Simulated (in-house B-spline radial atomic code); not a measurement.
**Sg²¹⁺: excited configurations in jj coupling**

Aim: the energies of several excited configurations of Sg²¹⁺ above a reference configuration, each from its own self-consistent run.

The numbers are computed with in-house B-spline radial atomic code version 1 (Dirac-Hartree-Fock, average of configuration, Fermi nucleus, basis-set limit), except any that are marked as measured or tabulated.

**1. The atom as given**

```
element       : seaborgium (Z = 106)
charge        : +21
electrons     : 85
configuration : 1s2 2s2 2p6 3s2 3p6 3d10 4s2 4p6 4d10 4f14 5s2 5p6 5d10 5f-5 6s2
Hamiltonian   : Dirac-Coulomb
nucleus       : Fermi, rms radius 5.967 fm
```

In configurations, a minus sign after the shell means j = l − 1/2 and a plus sign j = l + 1/2; the count of electrons follows.

The configuration is taken from the isoelectronic series, and need not be the lowest at this charge.

The run's settings:

```ini
Z = 106
electrons = 85.0
configuration = 1s2 2s2 2p6 3s2 3p6 3d10 4s2 4p6 4d10 4f14 5s2 5p6 5d10 5f-5 6s2
hamiltonian = dirac
method = hf
spin_polarised = False
nucleus = fermi
rms_radius = 5.966643181944908
mass_number = 269
atomic_mass = 269.128495
speed_of_light = 137.035999084
```

From the earlier run of the reference: total energy -40571.438837 hartree. Levels, eight at most:

```csv
orbital,occupation,energy (eV),<r> (bohr)
4f7/2,8,-1275.19,0.2772
5s1/2,2,-1092.84,0.5024
5p1/2,2,-994.59,0.5139
5p3/2,4,-836.66,0.5844
5d3/2,4,-691.76,0.6146
5d5/2,6,-657.29,0.6354
6s1/2,2,-501.28,0.9283
5f5/2,5,-487.38,0.6995
```

**2. Configuration 1s2 2s2 2p6 3s2 3p6 3d10 4s2 4p6 4d10 4f14 5s2 5p6 5d10 5f-3 5f+1 6s2 7p+1**

Settings: those of step 1 with these lines changed.

```diff
@@ -2,3 +2,3 @@
 electrons = 85.0
-configuration = 1s2 2s2 2p6 3s2 3p6 3d10 4s2 4p6 4d10 4f14 5s2 5p6 5d10 5f-5 6s2
+configuration = 1s2 2s2 2p6 3s2 3p6 3d10 4s2 4p6 4d10 4f14 5s2 5p6 5d10 5f-3 5f+1 6s2 7p+1
 hamiltonian = dirac
```

From the run's result record (rounded, not every field):

```text
{
  "status": "converged",
  "iterations": 9,
  "energy [hartree]": {"total": -40562.9009792, "kinetic": 54718.5451152, "nuclear": -107804.953724, "coulomb": 13107.8078272, "exact_exchange": -584.300197183},
  "breit [hartree]": {"gaunt": 71.39307, "retardation": -7.344549, "frequency_dependence": -1.985726},
  "qed [hartree]": {"self_energy": 65.1121, "uehling": -20.79928, "wichmann_kroll": 1.268311},
  "recoil [hartree]": 0.04283146,
  "total_with_corrections [hartree]": -40455.2142237,
  "orbitals [hartree, bohr; first row names the columns]": [
    ["name", "occ", "eps", "<r>"],
    ["1s1/2", 2.0, -6122.7557, 0.010877],
    ["2s1/2", 2.0, -1234.8276, 0.044691],
    ["2p1/2", 2.0, -1197.3444, 0.03529],
    ["2p3/2", 4.0, -904.22684, 0.047594],
    ["3s1/2", 2.0, -343.11372, 0.11749],
    ["3p1/2", 2.0, -325.70191, 0.10934],
    ["3p3/2", 4.0, -255.13193, 0.13118],
    ["3d3/2", 4.0, -228.53756, 0.11232],
    ["3d5/2", 6.0, -215.71545, 0.11844],
    ["4s1/2", 2.0, -110.03168, 0.25229],
    ["4p1/2", 2.0, -101.73979, 0.24861],
    ["4p3/2", 4.0, -81.799063, 0.28803],
    ["4d3/2", 4.0, -68.942265, 0.28029],
    ["4d5/2", 6.0, -65.50742, 0.29121],
    ["4f5/2", 6.0, -48.627325, 0.27171],
    ["4f7/2", 8.0, -47.600001, 0.27696],
    ["5s1/2", 2.0, -40.795857, 0.50134],
    ["5p1/2", 2.0, -37.115806, 0.51227],
    ["5p3/2", 4.0, -31.362522, 0.58236],
    ["5d3/2", 4.0, -25.843087, 0.61124],
    ["5d5/2", 6.0, -24.776501, 0.63196],
    ["5f5/2", 3.0, -18.406636, 0.69237],
    ["5f7/2", 1.0, -18.165629, 0.70282],
    ["6s1/2", 2.0, -18.821462, 0.9196],
    ["7p3/2", 1.0, -9.5785924, 1.7147]
  ],
  "sum_r [bohr^k]": {"-1": 1017.537, "1": 28.30593, "2": 17.51485},
  "energy_minus_base [hartree]": 8.53785782,
  "energy_minus_base_with_corrections [hartree]": 8.54223563
}
```

Run time: 1.1 s. Hardware: 1 thread, shared host.

energy_minus_base is the energy less that of the reference run.

Radial density 4πr²n(r) and radial functions P(r) = rR(r):

```csv
r (bohr),4πr²n,5f7/2,7p3/2
0.00137,72.08,0.0000,0.0039
0.00214,108.6,0.0000,0.0085
0.00332,148.3,0.0000,0.0179
0.00516,177.5,0.0000,0.0365
0.00802,178.3,0.0002,0.0699
0.0125,157.7,0.0009,0.1219
0.0194,166.5,0.0043,0.1782
0.0301,209.1,0.0185,0.1857
0.0468,190.2,0.0708,0.0552
0.0728,187.8,0.2237,-0.1930
0.113,200.1,0.5273,-0.2092
0.176,142.2,0.7933,0.2275
0.274,146.2,0.4251,0.2173
0.425,62.26,-0.7090,-0.4614
0.661,44.84,-1.3669,0.1212
1.03,8.928,-0.7568,0.5169
1.60,1.048,-0.1162,-0.9068
2.48,0.2315,-0.0027,-0.4810
3.86,0.0002754,0.0000,-0.0166
6.00,2.536e-11,0.0000,0.0000
```

On the record's full grid the radial density has clear maxima near r = 0.0064, 0.038, 0.091, 0.22 bohr.

X-ray form factor of the spherical density:

```csv
sinθ/λ (1/Å),f (electrons)
0,85.000
0.1,83.744
0.2,80.343
0.3,75.585
0.4,70.166
0.6,58.996
0.8,49.287
1,42.007
1.4,32.276
1.8,25.395
2.5,17.413
4,11.205
6,6.617
```

**3. Configuration 1s2 2s2 2p6 3s2 3p6 3d10 4s2 4p6 4d10 4f-5 4f+8 5s2 5p6 5d10 5f-3 5f+2 6s2 10p-1**

The run's settings:

```ini
Z = 106
electrons = 85.0
configuration = 1s2 2s2 2p6 3s2 3p6 3d10 4s2 4p6 4d10 4f-5 4f+8 5s2 5p6 5d10 5f-3 5f+2 6s2 10p-1
hamiltonian = dirac
method = hf
spin_polarised = False
nucleus = fermi
rms_radius = 5.966643181944908
mass_number = 269
atomic_mass = 269.128495
speed_of_light = 137.035999084
```

Main fields:

```text
{
  "status": "converged",
  "iterations": 9,
  "energy [hartree]": {"total": -40527.3507972, "kinetic": 54686.8341316, "nuclear": -107629.900493, "coulomb": 12995.4801365, "exact_exchange": -579.764572671},
  "breit [hartree]": {"gaunt": 71.36315, "retardation": -7.344144, "frequency_dependence": -1.986137},
  "qed [hartree]": {"self_energy": 65.1249, "uehling": -20.80239, "wichmann_kroll": 1.2685},
  "recoil [hartree]": 0.04283349,
  "total_with_corrections [hartree]": -40419.6840874,
  "orbitals [hartree, bohr; first row names the columns]": [
    ["name", "occ", "eps", "<r>"],
    ["1s1/2", 2.0, -6124.4423, 0.010877],
    ["2s1/2", 2.0, -1236.5799, 0.044692],
    ["2p1/2", 2.0, -1199.0817, 0.035291],
    ["2p3/2", 4.0, -905.98539, 0.047596],
    ["3s1/2", 2.0, -344.90769, 0.11747],
    ["3p1/2", 2.0, -327.46194, 0.10932],
    ["3p3/2", 4.0, -256.92379, 0.13114],
    ["3d3/2", 4.0, -230.24558, 0.11225],
    ["3d5/2", 6.0, -217.53944, 0.11841],
    ["4s1/2", 2.0, -111.48008, 0.25175],
    ["4p1/2", 2.0, -103.13523, 0.24801],
    ["4p3/2", 4.0, -83.135764, 0.28709],
    ["4d3/2", 4.0, -70.165593, 0.27919],
    ["4d5/2", 6.0, -66.850593, 0.28987],
    ["4f5/2", 5.0, -50.021017, 0.26937],
    ["4f7/2", 8.0, -49.052596, 0.27484],
    ["5s1/2", 2.0, -41.603212, 0.49837],
    ["5p1/2", 2.0, -37.893606, 0.50876],
    ["5p3/2", 4.0, -32.065115, 0.57823],
    ["5d3/2", 4.0, -26.480431, 0.60567],
    ["5d5/2", 6.0, -25.459108, 0.626],
    ["5f5/2", 3.0, -18.964285, 0.68385],
    ["5f7/2", 2.0, -18.755225, 0.69259],
    ["6s1/2", 2.0, -19.25696, 0.91378],
    ["10p1/2", 1.0, -3.9193095, 4.187]
  ],
  "sum_r [bohr^k]": {"-1": 1015.885, "1": 31.01637, "2": 33.98153},
  "energy_minus_base [hartree]": 44.0880398,
  "energy_minus_base_with_corrections [hartree]": 44.0723719
}
```

Run time: 2.2 s. Hardware: 1 thread, shared host.

**4. Run with 1s2 2s2 2p6 3s2 3p6 3d10 4s2 4p6 4d10 4f14 5s2 5p6 5d10 5f-4 6s2 10s1**

The run's settings:

```ini
Z = 106
electrons = 85.0
configuration = 1s2 2s2 2p6 3s2 3p6 3d10 4s2 4p6 4d10 4f14 5s2 5p6 5d10 5f-4 6s2 10s1
hamiltonian = dirac
method = hf
spin_polarised = False
nucleus = fermi
rms_radius = 5.966643181944908
mass_number = 269
atomic_mass = 269.128495
speed_of_light = 137.035999084
```

Main fields:

```text
{
  "status": "converged",
  "iterations": 9,
  "energy [hartree]": {"total": -40557.654049, "kinetic": 54714.0339232, "nuclear": -107765.831264, "coulomb": 13079.1606249, "exact_exchange": -585.017332745},
  "breit [hartree]": {"gaunt": 71.39248, "retardation": -7.343155, "frequency_dependence": -1.984445},
  "qed [hartree]": {"self_energy": 65.11257, "uehling": -20.80028, "wichmann_kroll": 1.268364},
  "recoil [hartree]": 0.04282336,
  "total_with_corrections [hartree]": -40449.9656943,
  "orbitals [hartree, bohr; first row names the columns]": [
    ["name", "occ", "eps", "<r>"],
    ["1s1/2", 2.0, -6123.1306, 0.010877],
    ["2s1/2", 2.0, -1235.1935, 0.044691],
    ["2p1/2", 2.0, -1197.7134, 0.03529],
    ["2p3/2", 4.0, -904.58993, 0.047594],
    ["3s1/2", 2.0, -343.47117, 0.11749],
    ["3p1/2", 2.0, -326.07082, 0.10934],
    ["3p3/2", 4.0, -255.4808, 0.13118],
    ["3d3/2", 4.0, -228.91653, 0.11233],
    ["3d5/2", 6.0, -216.05784, 0.11843],
    ["4s1/2", 2.0, -110.38324, 0.25229],
    ["4p1/2", 2.0, -102.09722, 0.24859],
    ["4p3/2", 4.0, -82.145695, 0.28802],
    ["4d3/2", 4.0, -69.300155, 0.28029],
    ["4d5/2", 6.0, -65.853182, 0.29117],
    ["4f5/2", 6.0, -49.004393, 0.27163],
    ["4f7/2", 8.0, -47.93284, 0.27697],
    ["5s1/2", 2.0, -41.134626, 0.50128],
    ["5p1/2", 2.0, -37.492475, 0.51238],
    ["5p3/2", 4.0, -31.675321, 0.5822],
    ["5d3/2", 4.0, -26.260796, 0.61103],
    ["5d5/2", 6.0, -25.055679, 0.63158],
    ["5f5/2", 4.0, -18.759598, 0.69139],
    ["6s1/2", 2.0, -19.128207, 0.91877],
    ["10s1/2", 1.0, -4.075635, 4.0673]
  ],
  "sum_r [bohr^k]": {"-1": 1017.167, "1": 30.63802, "2": 32.59598},
  "energy_minus_base [hartree]": 13.784788,
  "energy_minus_base_with_corrections [hartree]": 13.790765
}
```

Run time: 2 s. Hardware: 1 thread, shared host.

**5. Configuration 1s2 2s2 2p6 3s2 3p6 3d10 4s2 4p6 4d10 4f14 5s2 5p6 5d-3 5d+6 5f-2 5f+3 6s2 10d+1**

The run's settings:

```ini
Z = 106
electrons = 85.0
configuration = 1s2 2s2 2p6 3s2 3p6 3d10 4s2 4p6 4d10 4f14 5s2 5p6 5d-3 5d+6 5f-2 5f+3 6s2 10d+1
hamiltonian = dirac
method = hf
spin_polarised = False
nucleus = fermi
rms_radius = 5.966643181944908
mass_number = 269
atomic_mass = 269.128495
speed_of_light = 137.035999084
```

Main fields:

```text
{
  "status": "converged",
  "iterations": 9,
  "energy [hartree]": {"total": -40549.02023, "kinetic": 54702.1465195, "nuclear": -107729.154857, "coulomb": 13060.2225265, "exact_exchange": -582.234419357},
  "breit [hartree]": {"gaunt": 71.34791, "retardation": -7.339567, "frequency_dependence": -1.985034},
  "qed [hartree]": {"self_energy": 65.11357, "uehling": -20.80008, "wichmann_kroll": 1.268357},
  "recoil [hartree]": 0.0428191,
  "total_with_corrections [hartree]": -40441.3722505,
  "orbitals [hartree, bohr; first row names the columns]": [
    ["name", "occ", "eps", "<r>"],
    ["1s1/2", 2.0, -6123.476, 0.010877],
    ["2s1/2", 2.0, -1235.5066, 0.044689],
    ["2p1/2", 2.0, -1198.027, 0.035289],
    ["2p3/2", 4.0, -904.90571, 0.047592],
    ["3s1/2", 2.0, -343.69963, 0.11748],
    ["3p1/2", 2.0, -326.27804, 0.10933],
    ["3p3/2", 4.0, -255.72231, 0.13117],
    ["3d3/2", 4.0, -229.08862, 0.11231],
    ["3d5/2", 6.0, -216.33227, 0.11843],
    ["4s1/2", 2.0, -110.57906, 0.25228],
    ["4p1/2", 2.0, -102.26889, 0.24862],
    ["4p3/2", 4.0, -82.347535, 0.288],
    ["4d3/2", 4.0, -69.452684, 0.28057],
    ["4d5/2", 6.0, -66.065007, 0.29117],
    ["4f5/2", 6.0, -49.134935, 0.27162],
    ["4f7/2", 8.0, -48.18124, 0.27678],
    ["5s1/2", 2.0, -41.257964, 0.50076],
    ["5p1/2", 2.0, -37.444905, 0.51099],
    ["5p3/2", 4.0, -31.851729, 0.58164],
    ["5d3/2", 3.0, -26.201516, 0.60945],
    ["5d5/2", 6.0, -25.337826, 0.63045],
    ["5f5/2", 2.0, -18.744036, 0.69092],
    ["5f7/2", 3.0, -18.63605, 0.69946],
    ["6s1/2", 2.0, -19.200602, 0.91749],
    ["10d5/2", 1.0, -3.4095514, 4.729]
  ],
  "sum_r [bohr^k]": {"-1": 1016.821, "1": 31.38252, "2": 39.28454},
  "energy_minus_base [hartree]": 22.418607,
  "energy_minus_base_with_corrections [hartree]": 22.3842088
}
```

It took 3.4 s on 1 thread, shared host.

**6. Energies above the reference**

| net move | configuration | energy above the reference (eV) | with Breit, QED, recoil (eV) | largest <r> (bohr) |
| --- | --- | --- | --- | --- |
| 2×5f5/2 → 5f7/2, 7p3/2 | 1s2 2s2 2p6 3s2 3p6 3d10 4s2 4p6 4d10 4f14 5s2 5p6 5d10 5f-3 5f+1 6s2 7p+1 | 232.33 | 232.45 | 1.71 |
| 5f5/2 → 10s | 1s2 2s2 2p6 3s2 3p6 3d10 4s2 4p6 4d10 4f14 5s2 5p6 5d10 5f-4 6s2 10s1 | 375.10 | 375.27 | 4.07 |
| 5d3/2, 3×5f5/2 → 10d5/2, 3×5f7/2 | 1s2 2s2 2p6 3s2 3p6 3d10 4s2 4p6 4d10 4f14 5s2 5p6 5d-3 5d+6 5f-2 5f+3 6s2 10d+1 | 610.04 | 609.11 | 4.73 |
| 4f5/2, 2×5f5/2 → 10p1/2, 2×5f7/2 | 1s2 2s2 2p6 3s2 3p6 3d10 4s2 4p6 4d10 4f-5 4f+8 5s2 5p6 5d10 5f-3 5f+2 6s2 10p-1 | 1199.70 | 1199.27 | 4.19 |

At the bottom stands 2×5f5/2 → 5f7/2, 7p3/2 (232.33 eV), at the top 4f5/2, 2×5f5/2 → 10p1/2, 2×5f7/2 (1199.70 eV). Koopmans' estimate of the ionisation threshold is 487.38 eV; 2 configurations exceed it by over 2 % and could autoionise. Two partly filled shells share a symmetry and can mix in the average, which may lower the energy, for: 4f5/2, 2×5f5/2 → 10p1/2, 2×5f7/2. These are averages over configurations, without correlation, not spectroscopic levels.
